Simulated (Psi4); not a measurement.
# SnH3F (SMILES [F][SnH3]) at HCTH/407-D3(BJ)/def2-TZVP (core potential)

Aim: the electrostatic solvation energy at fixed shape (C-PCM, carbon tetrachloride) of SnH3F at HCTH/407-D3(BJ)/def2-TZVP (core potential), from 2 runs. 

The results are computed with Psi4 1.11.

3 further runs of the same task are left out: 3 set aside as unsound or not needed.

**1. The system as given**

SnH3F: 5 atoms, total charge 0, spin state singlet. As SMILES, `[F][SnH3]`. Geometry: relaxed at PBE0-D4/def2-TZVP (4 decimals).

Bond lengths: F1–Sn2 1.926 Å, Sn2–H3 1.701 Å, Sn2–H4 1.701 Å, Sn2–H5 1.701 Å. Angles: F1–Sn2–H3 104.7°, F1–Sn2–H4 104.7°, F1–Sn2–H5 104.7°, H3–Sn2–H4 113.8°, H3–Sn2–H5 113.8°, H4–Sn2–H5 113.8°.

**2. The energy at HCTH/407-D3(BJ)/def2-TZVP (core potential)**

Input file fh3sn.sdf:

```

     RDKit          3D

  5  4  0  0  0  0  0  0  0  0999 V2000
   -1.2850    0.7183    1.0050 F   0  0  0  0  0  0  0  0  0  0  0  0
    0.1004   -0.0659   -0.0790 Sn  0  0  0  0  0  4  0  0  0  0  0  0
   -0.5284   -0.0548   -1.6591 H   0  0  0  0  0  0  0  0  0  0  0  0
    0.3189   -1.6265    0.5606 H   0  0  0  0  0  0  0  0  0  0  0  0
    1.4441    0.9552    0.1310 H   0  0  0  0  0  0  0  0  0  0  0  0
  2  1  1  0
  3  2  1  0
  4  2  1  0
  5  2  1  0
M  END
$$$$
```

Input file run_ase.py:

```python
import numpy as np
from ase.calculators.psi4 import Psi4
from ase.io import read

a = read('fh3sn.sdf')
calc = Psi4(atoms=a, method='hcth407-d3bj2b', basis='def2-TZVP', memory='1600MB', num_threads=1, charge=0, multiplicity=1, label='psi4-calc', reference='rks')
calc.psi4.set_options({'scf_type': 'pk'})
a.calc = calc

print(f'energy: {a.get_potential_energy():.6f} eV')
```

Run with:

```console
$ python run_ase.py
```

psi4-calc.dat:

```text
[...]
    !!!  WARNING: ECP capability is in beta. Please check occupations closely.  !!!
[...]
  Running in c1 symmetry.
[...]
  Nuclear repulsion =   80.464982137993800
[...]
  Multiplicity = 1
[...]
  Nalpha       = 17
  Nbeta        = 17
[...]
    Number of basis functions: 99
[...]
 WARNING: Atomic UHF is not converging! Try casting from a smaller basis or call Rob at CCMST.
   -------------------------
[...]
   @RKS iter   1:  -316.36050451513307   -1.13191e+00   8.18806e-03 DIIS/ADIIS
[...]
   @RKS iter   8:  -316.61542876637077   -1.38984e-07   7.81256e-07 DIIS
[...]
    Orbital Energies [Eh]
    ---------------------
    Doubly Occupied:
       1A    -24.176310     2A     -4.944941     3A     -3.328451
       4A     -3.324661     5A     -3.324659     6A     -1.052412
       7A     -0.988305     8A     -0.988305     9A     -0.985159
      10A     -0.985158    11A     -0.961853    12A     -0.491528
      13A     -0.352141    14A     -0.340902    15A     -0.340900
      16A     -0.296598    17A     -0.296594
[...]
  @RKS Final Energy:  -316.61542876637077
   => Energetics <=
    Nuclear Repulsion Energy =             80.4649821379938004
    One-Electron Energy =                -678.6986163277558717
    Two-Electron Energy =                 311.9312298364772573
    DFT Exchange-Correlation Energy =     -30.2900769139956623
    Empirical Dispersion Energy =          -0.0229474990903152
    VV10 Nonlocal Energy =                  0.0000000000000000
    Total Energy =                       -316.6154287663707692
[...]
 Multipole Moments:
 ------------------------------------------------------------------------------------
     Multipole            Electronic (a.u.)      Nuclear  (a.u.)        Total (a.u.)
 ------------------------------------------------------------------------------------
 L = 1.  Multiply by 2.5417464519 to convert [e a0] to [Debye]
 Dipole X            :         11.0437201          -10.3086896            0.7350306
 Dipole Y            :         -6.2512545            5.8351159           -0.4161386
 Dipole Z            :         -8.6408091            8.0657507           -0.5750584
 Magnitude           :                                                    1.0218285
[...]
```

Standard output:

```text
energy: -8615.544653 eV
```

It took 7.5 s on 1 thread of Intel Xeon at 2.60GHz (Ice Lake), shared host; peak memory 0.68 GiB.

**3. The energy at HCTH/407-D3(BJ)/def2-TZVP (core potential, C-PCM carbon tetrachloride)**

Input file fh3sn.xyz:

```xyz
5
FH3Sn
F     -1.285000     0.718300     1.005000
Sn     0.100400    -0.065900    -0.079000
H     -0.528400    -0.054800    -1.659100
H      0.318900    -1.626500     0.560600
H      1.444100     0.955200     0.131000
```

Input file calc.py:

```python
import psi4

psi4.set_memory(1600000000)
psi4.set_num_threads(1)
psi4.set_output_file('psi4.out', False)

with open('fh3sn.xyz') as f:
    atoms = ''.join(f.readlines()[2:])
molecule = psi4.geometry('0 1\n' + atoms + 'symmetry c1')

options = {'basis': 'def2-TZVP', 'reference': 'rks', 'scf_type': 'pk', 'pcm': True}
psi4.set_options(options)
psi4.pcm_helper("""
  Units = Angstrom
  Medium {
    SolverType = CPCM
    Solvent = CCl4
  }
  Cavity {
    Type = GePol
    RadiiSet = UFF
    Scaling = False
    Area = 0.3
    Mode = Implicit
  }
""")

result = psi4.energy('hcth407-d3bj', molecule=molecule)
print(f'hcth407-d3bj energy: {result:.10f} Eh')
```

Run with:

```console
$ python calc.py
```

psi4.out:

```text
[...]
    !!!  WARNING: ECP capability is in beta. Please check occupations closely.  !!!
[...]
  Running in c1 symmetry.
[...]
  Nuclear repulsion =   80.464982137993800
[...]
  Multiplicity = 1
[...]
  Nalpha       = 17
  Nbeta        = 17
[...]
    Number of basis functions: 99
[...]
 WARNING: Atomic UHF is not converging! Try casting from a smaller basis or call Rob at CCMST.
   -------------------------
[...]
   @RKS iter   1:  -316.37319967981477   -1.12795e+00   8.16551e-03 DIIS/ADIIS
[...]
   @RKS iter   8:  -316.62067436804210   -6.82185e-08   6.08783e-07 DIIS
[...]
    Orbital Energies [Eh]
    ---------------------
    Doubly Occupied:
       1A    -24.176872     2A     -4.936364     3A     -3.320242
       4A     -3.315915     5A     -3.315913     6A     -1.051461
       7A     -0.979687     8A     -0.979686     9A     -0.976423
      10A     -0.976422    11A     -0.956647    12A     -0.483286
      13A     -0.351542    14A     -0.338850    15A     -0.338847
      16A     -0.291490    17A     -0.291485
[...]
  @RKS Final Energy:  -316.62067436804210
   => Energetics <=
    Nuclear Repulsion Energy =             80.4649821379938004
    One-Electron Energy =                -678.6731582844029163
    Two-Electron Energy =                 311.9104452557893410
    DFT Exchange-Correlation Energy =     -30.2942896759316227
    Empirical Dispersion Energy =          -0.0229474990903152
    VV10 Nonlocal Energy =                  0.0000000000000000
    PCM Polarization Energy =              -0.0057063024004107
    Total Energy =                       -316.6206743680421027
[...]
 Multipole Moments:
 ------------------------------------------------------------------------------------
     Multipole            Electronic (a.u.)      Nuclear  (a.u.)        Total (a.u.)
 ------------------------------------------------------------------------------------
 L = 1.  Multiply by 2.5417464519 to convert [e a0] to [Debye]
 Dipole X            :         11.1486339          -10.3086896            0.8399443
 Dipole Y            :         -6.3106876            5.8351159           -0.4755717
 Dipole Z            :         -8.7229257            8.0657507           -0.6571750
 Magnitude           :                                                    1.1677131
[...]
```

The script printed:

```text
hcth407-d3bj energy: -316.6206743680 Eh
```

Run time: 9.3 s. Hardware: 1 thread of Intel Xeon at 2.60GHz (Ice Lake), shared host; peak memory 0.68 GiB.

**4. What came out**

At HCTH/407-D3(BJ)/def2-TZVP (core potential):

| quantity | value |
| --- | --- |
| gas phase: total energy | -316.61543 Eh |
| gas phase: dipole moment | 2.60 D |
| gas phase: HOMO energy | -8.07 eV |
| gas phase: LUMO energy | -1.71 eV |
| gas phase: HOMO–LUMO gap | 6.36 eV |
| gas phase: dispersion energy | -60.25 kJ/mol |
| C-PCM, carbon tetrachloride: total energy | -316.62067 Eh |
| C-PCM, carbon tetrachloride: dipole moment | 2.97 D |
| C-PCM, carbon tetrachloride: HOMO energy | -7.93 eV |
| C-PCM, carbon tetrachloride: LUMO energy | -1.47 eV |
| C-PCM, carbon tetrachloride: HOMO–LUMO gap | 6.46 eV |
| C-PCM, carbon tetrachloride: dispersion energy | -60.25 kJ/mol |
| C-PCM, carbon tetrachloride: solvent term in the energy | -15.0 kJ/mol |
| energy change from gas to solvent at fixed shape | -0.143 eV |

In words: The solvent model (C-PCM, carbon tetrachloride) lowers the energy by 0.14 eV (−3.3 kcal/mol) at the same shape. It holds the electrostatic part alone, without cavity or dispersion terms.
